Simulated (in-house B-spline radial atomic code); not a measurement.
# Cm⁵⁺: density, ELF and screening along the radius

Aim: the shell structure of Cm⁵⁺ in the radial density, the electron localisation function and the screened nuclear charge, under several settings.

Program: in-house B-spline radial atomic code version 1. Level of theory: several methods, spin-polarised, as named in each step; spherical all-electron atom at the radial basis limit. These are calculated values, not measurements, unless marked.

## (1) The system

- element: curium (Z = 96)
- charge: +5
- electrons: 91
- configuration: [Rn] 5f5
- nucleus: point (non-relativistic runs) or finite (X2C runs)

Outer shells as boxes (Hund's rule):

[Rn] 5f5
```
[Rn] core
5f [↑ ][↑ ][↑ ][↑ ][↑ ][  ][  ]
```

Where spins are not typed, each open shell is filled with up spins first.

## (2) LDA (VWN5), non-rel.

The run's settings:

```ini
Z = 96
electrons = 91.0
configuration = [Rn] 5f5
hamiltonian = nr
method = lda,vwn
spin_polarised = True
```

The run is started by

```
$ python run_scf.py task.json out
```

task.json lists these runs, among others, and the program works through them in turn.

Results of the run (chosen fields of its result record, rounded):

```text
{
  "status": "converged",
  "scf [iteration, energy, orbital gradient]": [
    [1, -28353.9386821, 1.05],
    [2, -28365.8144775, 0.777],
    [3, -28380.6800383, 0.169],
    [4, -28381.146198, 0.0527],
    [5, -28381.1798238, 0.0157],
    [6, -28381.18513, 0.00392],
    [7, -28381.1853485, 0.00104],
    [8, -28381.1853923, 2.42e-05],
    [9, -28381.1853924, 1.84e-06],
    [10, -28381.1853924, 1.02e-07]
  ],
  "energy [hartree]": {"total": -28381.1853924, "kinetic": 28373.7635029, "nuclear": -67132.0498368, "coulomb": 10831.0032027, "xc": -453.902261047},
  "orbitals [hartree, bohr; first row names the columns]": [
    ["name", "occ", "eps", "<r>", "<r^2>", "<1/r>", "r_max", "density_at_nucleus", "spin_orbit_zeta"],
    ["1s up", 1.0, -4033.1213, 0.015754, 0.00033148, 95.397, 0.010463, 278080.0, "-"],
    ["1s down", 1.0, -4033.1214, 0.015754, 0.00033148, 95.397, 0.010463, 278080.0, "-"],
    ["2s up", 1.0, -707.6239, 0.065823, 0.0050731, 22.664, 0.056541, 31347.0, "-"],
    ["2s down", 1.0, -707.62003, 0.065823, 0.005073, 22.664, 0.056541, 31348.0, "-"],
    ["2p up", 3.0, -685.86638, 0.055465, 0.003719, 22.718, 0.043716, "-", 80.267],
    ["2p down", 3.0, -685.86408, 0.055465, 0.0037189, 22.718, 0.043716, "-", 80.268],
    ["3s up", 1.0, -182.59918, 0.16335, 0.030372, 8.9567, 0.15243, 7308.2, "-"],
    ["3s down", 1.0, -182.56552, 0.16335, 0.030371, 8.957, 0.15243, 7308.8, "-"],
    ["3p up", 3.0, -171.82181, 0.15471, 0.027636, 8.927, 0.14264, "-", 18.285],
    ["3p down", 3.0, -171.79043, 0.1547, 0.027635, 8.9274, 0.14264, "-", 18.287],
    ["3d up", 5.0, -151.61916, 0.13379, 0.020817, 8.8843, 0.1109, "-", 3.0748],
    ["3d down", 5.0, -151.59496, 0.13378, 0.020814, 8.8849, 0.1109, "-", 3.0753],
    ["4s up", 1.0, -48.779482, 0.3461, 0.13461, 4.0893, 0.33063, 1992.5, "-"],
    ["4s down", 1.0, -48.760578, 0.34604, 0.13456, 4.0897, 0.33064, 1992.9, "-"],
    ["4p up", 3.0, -43.728449, 0.34467, 0.13444, 4.0174, 0.32681, "-", 4.812],
    ["4p down", 3.0, -43.708818, 0.3446, 0.13437, 4.0179, 0.32682, "-", 4.8128],
    ["4d up", 5.0, -34.272254, 0.3391, 0.1319, 3.8751, 0.31349, "-", 0.74229],
    ["4d down", 5.0, -34.250501, 0.33901, 0.13181, 3.8756, 0.31351, "-", 0.74239],
    ["5s up", 1.0, -12.497287, 0.70315, 0.55162, 1.935, 0.67096, 532.09, "-"],
    ["5s down", 1.0, -12.382664, 0.70202, 0.54997, 1.9394, 0.66999, 535.01, "-"],
    ["5p up", 3.0, -10.477312, 0.72924, 0.59575, 1.8486, 0.68875, "-", 1.2091],
    ["5p down", 3.0, -10.359008, 0.72806, 0.59401, 1.8529, 0.68761, "-", 1.2161],
    ["4f up", 7.0, -21.104824, 0.32248, 0.1208, 3.6558, 0.26323, "-", 0.15881],
    ["4f down", 7.0, -21.075171, 0.32235, 0.12067, 3.6564, 0.2633, "-", 0.15884],
    ["5d up", 5.0, -6.9034134, 0.79784, 0.72039, 1.6571, 0.73201, "-", 0.1581],
    ["5d down", 5.0, -6.7791208, 0.79697, 0.71932, 1.6605, 0.73047, "-", 0.159],
    ["6s up", 1.0, -3.4084934, 1.4871, 2.4552, 0.8733, 1.3907, 116.11, "-"],
    ["6s down", 1.0, -3.333836, 1.5022, 2.5048, 0.86209, 1.3998, 112.19, "-"],
    ["6p up", 3.0, -2.7764889, 1.6188, 2.9161, 0.79684, 1.4961, "-", 0.23711],
    ["6p down", 3.0, -2.7149475, 1.6385, 2.9869, 0.78455, 1.5092, "-", 0.22728],
    ["5f up", 5.0, -2.7030283, 1.032, 1.2446, 1.2542, 0.85869, "-", 0.0201]
  ],
  "sum_r [bohr^k]": {"-1": 699.2922, "1": 45.42558, "2": 45.31373},
  "density_at_nucleus [bohr^-3]": 638760.2,
  "spin_density_at_nucleus [bohr^-3]": -0.43183,
  "mass_velocity [hartree]": -7325.165,
  "darwin [hartree]": 5129.318,
  "radius_at_0.001 [bohr]": 3.236,
  "radius_enclosing_fraction [bohr]": {"0.5": 0.3226, "0.9": 1.197, "0.99": 2.236},
  "slater [hartree]": {
    "F0(6p up,6p up)": 0.55497,
    "F2(6p up,6p up)": 0.30671,
    "F0(6p up,6p down)": 0.55165,
    "F2(6p up,6p down)": 0.3051,
    "F0(6p up,5f up)": 0.64356,
    "F2(6p up,5f up)": 0.26722,
    "G2(6p up,5f up)": 0.1373,
    "G4(6p up,5f up)": 0.10866,
    "F0(6p down,6p down)": 0.54842,
    "F2(6p down,6p down)": 0.30359,
    "F0(6p down,5f up)": 0.6375,
    "F2(6p down,5f up)": 0.26268,
    "F0(5f up,5f up)": 0.87529,
    "F2(5f up,5f up)": 0.44625,
    "F4(5f up,5f up)": 0.29544,
    "F6(5f up,5f up)": 0.21843
  }
}
```

Run time: 0.49 s. Hardware: 1 thread, shared host.

radius_at_0.001 is where the density falls to 0.001 electrons per bohr³.

Fields along the radius, from the same record (one point in 2):

```csv
r (bohr),4πr²n (1/bohr),ELF,screened charge r·V (e),reduced gradient s,4πr²(n↑−n↓)
0.00283,37.36,0.9982,94.04,0.4301,-0.00003
0.00438,66.59,0.9960,93.01,0.4719,-0.00005
0.00676,101.2,0.9865,91.50,0.5385,-0.00007
0.0104,123.5,0.9239,89.34,0.6321,-0.0001095
0.0161,119.7,0.5687,86.27,0.6680,-0.0002363
0.0249,122.5,0.3473,81.98,0.3886,-0.0007730
0.0385,167.4,0.6585,76.11,0.2829,-0.001614
0.0595,171.3,0.5801,68.55,0.4228,0.01261
0.0920,160.1,0.4378,59.24,0.2419,0.1817
0.142,166.0,0.6490,48.49,0.3641,0.9141
0.220,119.2,0.3711,37.05,0.2111,1.630
0.339,116.7,0.7137,26.14,0.3911,0.2668
0.524,45.13,0.2732,17.64,0.3588,1.567
0.810,36.24,0.6640,10.92,0.4614,5.809
1.25,13.86,0.3733,7.010,0.5300,3.568
1.93,5.134,0.7053,5.290,1.036,0.4813
2.99,0.2930,0.1419,5.007,4.512,-0.0003850
4.61,0.0009741,0.0001542,5.000,44.12,-0.00007
```

## (3) PBE, non-rel.

The run's settings:

```ini
Z = 96
electrons = 91.0
configuration = [Rn] 5f5
hamiltonian = nr
method = pbe,pbe
spin_polarised = True
```

Main fields:

```text
{
  "status": "converged",
  "iterations": 10,
  "energy [hartree]": {"total": -28391.7484992, "kinetic": 28386.4098318, "nuclear": -67145.4779604, "coulomb": 10831.8615007, "xc": -464.541871306},
  "orbitals [hartree, bohr; first row names the columns]": [
    ["name", "occ", "eps", "<r>"],
    ["1s up", 1.0, -4035.4224, 0.015747],
    ["1s down", 1.0, -4035.4224, 0.015747],
    ["2s up", 1.0, -707.92578, 0.0658],
    ["2s down", 1.0, -707.92325, 0.065799],
    ["2p up", 3.0, -685.99928, 0.055456],
    ["2p down", 3.0, -685.9979, 0.055456],
    ["3s up", 1.0, -182.6632, 0.16328],
    ["3s down", 1.0, -182.6273, 0.16327],
    ["3p up", 3.0, -171.83932, 0.15467],
    ["3p down", 3.0, -171.80638, 0.15466],
    ["3d up", 5.0, -151.61586, 0.13377],
    ["3d down", 5.0, -151.59173, 0.13376],
    ["4s up", 1.0, -48.819752, 0.34572],
    ["4s down", 1.0, -48.806677, 0.34568],
    ["4p up", 3.0, -43.747563, 0.34437],
    ["4p down", 3.0, -43.733493, 0.34432],
    ["4d up", 5.0, -34.271351, 0.33889],
    ["4d down", 5.0, -34.254185, 0.33883],
    ["5s up", 1.0, -12.50841, 0.70333],
    ["5s down", 1.0, -12.388332, 0.70185],
    ["5p up", 3.0, -10.483132, 0.72946],
    ["5p down", 3.0, -10.358068, 0.72788],
    ["4f up", 7.0, -21.087348, 0.32237],
    ["4f down", 7.0, -21.059742, 0.32228],
    ["5d up", 5.0, -6.9038706, 0.79794],
    ["5d down", 5.0, -6.7702828, 0.79662],
    ["6s up", 1.0, -3.3990088, 1.4877],
    ["6s down", 1.0, -3.3211977, 1.5047],
    ["6p up", 3.0, -2.7668667, 1.6193],
    ["6p down", 3.0, -2.7041431, 1.6406],
    ["5f up", 5.0, -2.6979295, 1.0315]
  ],
  "sum_r [bohr^k]": {"-1": 699.4321, "1": 45.42589, "2": 45.32273}
}
```

Run time: 0.28 s. Hardware: 1 thread, shared host.

The record's radial tables, every 4th point:

```csv
r (bohr),4πr²n (1/bohr),ELF,screened charge r·V (e),reduced gradient s,4πr²(n↑−n↓)
0.00283,37.40,0.9982,94.04,0.4302,-0.00002
0.00677,101.4,0.9864,91.49,0.5389,-0.00006
0.0162,119.5,0.5613,86.21,0.6669,-0.0002665
0.0386,167.7,0.6602,76.07,0.2834,-0.001984
0.0921,160.2,0.4385,59.22,0.2411,0.1804
0.220,119.1,0.3706,37.05,0.2104,1.630
0.525,44.91,0.2728,17.61,0.3549,1.565
1.25,13.82,0.3710,7.011,0.5284,3.581
2.99,0.2953,0.1436,5.008,4.452,-0.0009116
```

## (4) Hartree-Fock, non-rel.

The run's settings:

```ini
Z = 96
electrons = 91.0
configuration = [Rn] 5f5
hamiltonian = nr
method = hf
spin_polarised = True
```

Main fields:

```text
{
  "status": "converged",
  "iterations": 11,
  "energy [hartree]": {"total": -28387.5168385, "kinetic": 28387.5167321, "nuclear": -67145.6302116, "coulomb": 10830.2568695, "exact_exchange": -459.660228499},
  "orbitals [hartree, bohr; first row names the columns]": [
    ["name", "occ", "eps", "<r>"],
    ["1s up", 1.0, -4061.7769, 0.015747],
    ["1s down", 1.0, -4061.7771, 0.015747],
    ["2s up", 1.0, -719.35248, 0.065774],
    ["2s down", 1.0, -719.34761, 0.065773],
    ["2p up", 3.0, -696.29362, 0.055487],
    ["2p down", 3.0, -696.29095, 0.055486],
    ["3s up", 1.0, -188.46144, 0.16308],
    ["3s down", 1.0, -188.39485, 0.16306],
    ["3p up", 3.0, -177.08718, 0.15464],
    ["3p down", 3.0, -177.01742, 0.15463],
    ["3d up", 5.0, -156.09986, 0.13391],
    ["3d down", 5.0, -156.02841, 0.13388],
    ["4s up", 1.0, -51.931074, 0.34421],
    ["4s down", 1.0, -51.907369, 0.3441],
    ["4p up", 3.0, -46.540471, 0.3431],
    ["4p down", 3.0, -46.514312, 0.34297],
    ["4d up", 5.0, -36.543186, 0.33786],
    ["4d down", 5.0, -36.509669, 0.33766],
    ["5s up", 1.0, -13.918034, 0.70392],
    ["5s down", 1.0, -13.668899, 0.70121],
    ["5p up", 3.0, -11.686258, 0.73081],
    ["5p down", 3.0, -11.399811, 0.72764],
    ["4f up", 7.0, -22.63067, 0.32179],
    ["4f down", 7.0, -22.546032, 0.32194],
    ["5d up", 5.0, -7.7102109, 0.8014],
    ["5d down", 5.0, -7.3178872, 0.79784],
    ["6s up", 1.0, -3.8068735, 1.5002],
    ["6s down", 1.0, -3.6935316, 1.5235],
    ["6p up", 3.0, -3.0102758, 1.6265],
    ["6p down", 3.0, -2.9159996, 1.6571],
    ["5f up", 5.0, -3.066424, 1.0205]
  ],
  "sum_r [bohr^k]": {"-1": 699.4336, "1": 45.47273, "2": 45.51054}
}
```

Run time: 0.47 s. Hardware: 1 thread, shared host.

Fields along the radius, from the same record (one point in 4):

```csv
r (bohr),4πr²n (1/bohr),ELF,screened charge r·V (e),reduced gradient s,4πr²(n↑−n↓)
0.00284,37.60,0.9982,94.04,0.4302,-0.00003
0.00679,101.7,0.9863,91.48,0.5393,-0.00009
0.0162,119.5,0.5611,86.21,0.6673,-0.0004786
0.0388,168.3,0.6636,75.99,0.2846,-0.005150
0.0926,160.5,0.4420,59.09,0.2383,0.1754
0.221,119.2,0.3729,36.93,0.2054,1.652
0.529,44.33,0.2723,17.49,0.3422,1.606
1.26,13.52,0.3683,6.978,0.5330,3.545
3.02,0.2804,0.1498,5.007,4.580,-0.01114
```

## (5) LDA (VWN5), X2C

The run's settings:

```ini
Z = 96
electrons = 91.0
configuration = [Rn] 5f5
hamiltonian = x2c
method = lda,vwn
spin_polarised = True
nucleus = fermi
rms_radius = 5.815319278795736
mass_number = 247
atomic_mass = 247.070352678
speed_of_light = 137.035999084
```

Main fields:

```text
{
  "status": "converged",
  "iterations": 10,
  "energy [hartree]": {"total": -31214.2499106, "kinetic": 39149.2811193, "nuclear": -81266.9911521, "coulomb": 11410.5135673, "xc": -507.053445148},
  "orbitals [hartree, bohr; first row names the columns]": [
    ["name", "occ", "eps", "<r>"],
    ["1s up", 1.0, -4705.4983, 0.011846],
    ["1s down", 1.0, -4705.4984, 0.011846],
    ["2s up", 1.0, -895.97324, 0.052675],
    ["2s down", 1.0, -895.97178, 0.052674],
    ["2p up", 3.0, -740.98157, 0.04974],
    ["2p down", 3.0, -740.98025, 0.049739],
    ["3s up", 1.0, -231.1389, 0.13806],
    ["3s down", 1.0, -231.11401, 0.13805],
    ["3p up", 3.0, -188.33235, 0.14259],
    ["3p down", 3.0, -188.30671, 0.14258],
    ["3d up", 5.0, -150.4624, 0.13109],
    ["3d down", 5.0, -150.44145, 0.13108],
    ["4s up", 1.0, -62.064541, 0.29899],
    ["4s down", 1.0, -62.046309, 0.299],
    ["4p up", 3.0, -47.99717, 0.32228],
    ["4p down", 3.0, -47.980143, 0.32226],
    ["4d up", 5.0, -33.77574, 0.33536],
    ["4d down", 5.0, -33.757051, 0.3353],
    ["5s up", 1.0, -15.884569, 0.61378],
    ["5s down", 1.0, -15.8036, 0.61264],
    ["5p up", 3.0, -11.387709, 0.68855],
    ["5p down", 3.0, -11.288339, 0.6871],
    ["4f up", 7.0, -19.465466, 0.32783],
    ["4f down", 7.0, -19.439324, 0.3277],
    ["5d up", 5.0, -6.6409464, 0.80035],
    ["5d down", 5.0, -6.525676, 0.79897],
    ["6s up", 1.0, -4.0998723, 1.301],
    ["6s down", 1.0, -3.9991789, 1.3102],
    ["6p up", 3.0, -2.9103663, 1.546],
    ["6p down", 3.0, -2.8345112, 1.5634],
    ["5f up", 5.0, -2.3610268, 1.1006]
  ],
  "sum_r [bohr^k]": {"-1": 896.1146, "1": 44.13604, "2": 42.7293}
}
```

Run time: 0.36 s. Hardware: 1 thread, shared host.

The record's radial tables, every 4th point:

```csv
r (bohr),4πr²n (1/bohr),ELF,screened charge r·V (e),reduced gradient s,4πr²(n↑−n↓)
0.00280,112.7,0.9981,93.66,0.7480,-0.0002047
0.00666,152.3,0.9606,90.92,0.7554,-0.0002498
0.0158,122.2,0.3326,85.58,0.6077,-0.0006127
0.0376,191.1,0.7458,75.41,0.3687,-0.002854
0.0895,168.1,0.5092,58.93,0.1980,0.1397
0.213,118.6,0.3833,37.26,0.1805,1.452
0.506,49.08,0.3233,17.84,0.3803,0.8683
1.20,15.98,0.4545,7.052,0.5164,4.125
2.86,0.3248,0.07744,5.008,4.305,0.03290
```

## (6) PBE, X2C

Changes to the settings of step 5:

```diff
@@ -4,3 +4,3 @@
 hamiltonian = x2c
-method = lda,vwn
+method = pbe,pbe
 spin_polarised = True
```

Main fields:

```text
{
  "status": "converged",
  "iterations": 10,
  "energy [hartree]": {"total": -31232.1335231, "kinetic": 39195.4369772, "nuclear": -81314.418094, "coulomb": 11411.9679339, "xc": -525.120340174},
  "orbitals [hartree, bohr; first row names the columns]": [
    ["name", "occ", "eps", "<r>"],
    ["1s up", 1.0, -4709.744, 0.011835],
    ["1s down", 1.0, -4709.7441, 0.011835],
    ["2s up", 1.0, -896.71941, 0.052635],
    ["2s down", 1.0, -896.71874, 0.052635],
    ["2p up", 3.0, -741.12724, 0.049729],
    ["2p down", 3.0, -741.1266, 0.049728],
    ["3s up", 1.0, -231.33863, 0.13795],
    ["3s down", 1.0, -231.31312, 0.13794],
    ["3p up", 3.0, -188.36587, 0.14253],
    ["3p down", 3.0, -188.33928, 0.14253],
    ["3d up", 5.0, -150.44945, 0.13107],
    ["3d down", 5.0, -150.42846, 0.13106],
    ["4s up", 1.0, -62.147675, 0.29874],
    ["4s down", 1.0, -62.131714, 0.29877],
    ["4p up", 3.0, -48.028821, 0.32203],
    ["4p down", 3.0, -48.015487, 0.32203],
    ["4d up", 5.0, -33.776014, 0.33516],
    ["4d down", 5.0, -33.761287, 0.33512],
    ["5s up", 1.0, -15.877812, 0.61423],
    ["5s down", 1.0, -15.797637, 0.61286],
    ["5p up", 3.0, -11.38589, 0.68893],
    ["5p down", 3.0, -11.282969, 0.68711],
    ["4f up", 7.0, -19.446016, 0.32775],
    ["4f down", 7.0, -19.421974, 0.32766],
    ["5d up", 5.0, -6.6391289, 0.80051],
    ["5d down", 5.0, -6.5156417, 0.79867],
    ["6s up", 1.0, -4.0903997, 1.3012],
    ["6s down", 1.0, -3.9810813, 1.3117],
    ["6p up", 3.0, -2.901138, 1.5456],
    ["6p down", 3.0, -2.8203215, 1.5643],
    ["5f up", 5.0, -2.3552547, 1.1]
  ],
  "sum_r [bohr^k]": {"-1": 896.7435, "1": 44.13175, "2": 42.72168}
}
```

Wall time 0.38 s (1 thread, shared host).

The record's radial tables, every 4th point:

```csv
r (bohr),4πr²n (1/bohr),ELF,screened charge r·V (e),reduced gradient s,4πr²(n↑−n↓)
0.00280,112.9,0.9981,93.66,0.7483,-0.0001871
0.00666,152.4,0.9605,90.92,0.7559,-0.0002506
0.0158,122.2,0.3320,85.58,0.6076,-0.0007419
0.0376,191.2,0.7461,75.41,0.3689,-0.003406
0.0895,168.1,0.5095,58.93,0.1975,0.1372
0.213,118.5,0.3829,37.25,0.1796,1.452
0.506,48.95,0.3219,17.84,0.3798,0.8474
1.20,15.97,0.4537,7.051,0.5148,4.143
2.86,0.3266,0.07833,5.008,4.251,0.03190
```

## (7) The runs side by side

| run | total energy (hartree) | highest level (eV) | radius holding 50 / 90 / 99 % (bohr) | radius at n = 0.001 (bohr) | ELF minima on the full grid (bohr) |
| --- | --- | --- | --- | --- | --- |
| LDA (VWN5), non-rel. | -28381.1854 | -73.553 | 0.323 / 1.20 / 2.24 | 3.24 | 0.025, 0.074, 0.22, 0.52, 1.2 |
| PBE, non-rel. | -28391.7485 | -73.414 | 0.323 / 1.20 / 2.23 | 3.24 | 0.025, 0.074, 0.22, 0.53, 1.2 |
| Hartree-Fock, non-rel. | -28387.5168 | -79.348 | 0.322 / 1.20 / 2.25 | 3.25 | 0.025, 0.074, 0.22, 0.53, 1.3 |
| LDA (VWN5), X2C | -31214.2499 | -64.247 | 0.315 / 1.18 / 2.15 | 3.15 | 0.016, 0.072, 0.17, 0.51, 0.97 |
| PBE, X2C | -31232.1335 | -64.090 | 0.315 / 1.18 / 2.15 | 3.15 | 0.016, 0.072, 0.17, 0.51, 0.97 |

What this shows: In the first run ELF has 5 minima on the grid, which mark the borders between shells. On the record's full grid the screened charge (r times the electrostatic potential) falls from 95.9 near the nucleus to 5.00 at 5.7 bohr; far out it tends to the net charge, 5. The radius that holds 99 % of the electrons runs from 2.15 bohr (PBE, X2C) to 2.25 bohr (Hartree-Fock, non-rel.). The grid is coarse (about 24 % a step), so the places of minima are rough. For X2C runs ELF uses the non-relativistic kinetic energy density, and the fields carry no picture-change correction.

Members of this set that are not shown: 1 did not converge; 3 used exact exchange with fractional occupations of an open shell, which is unsound here.
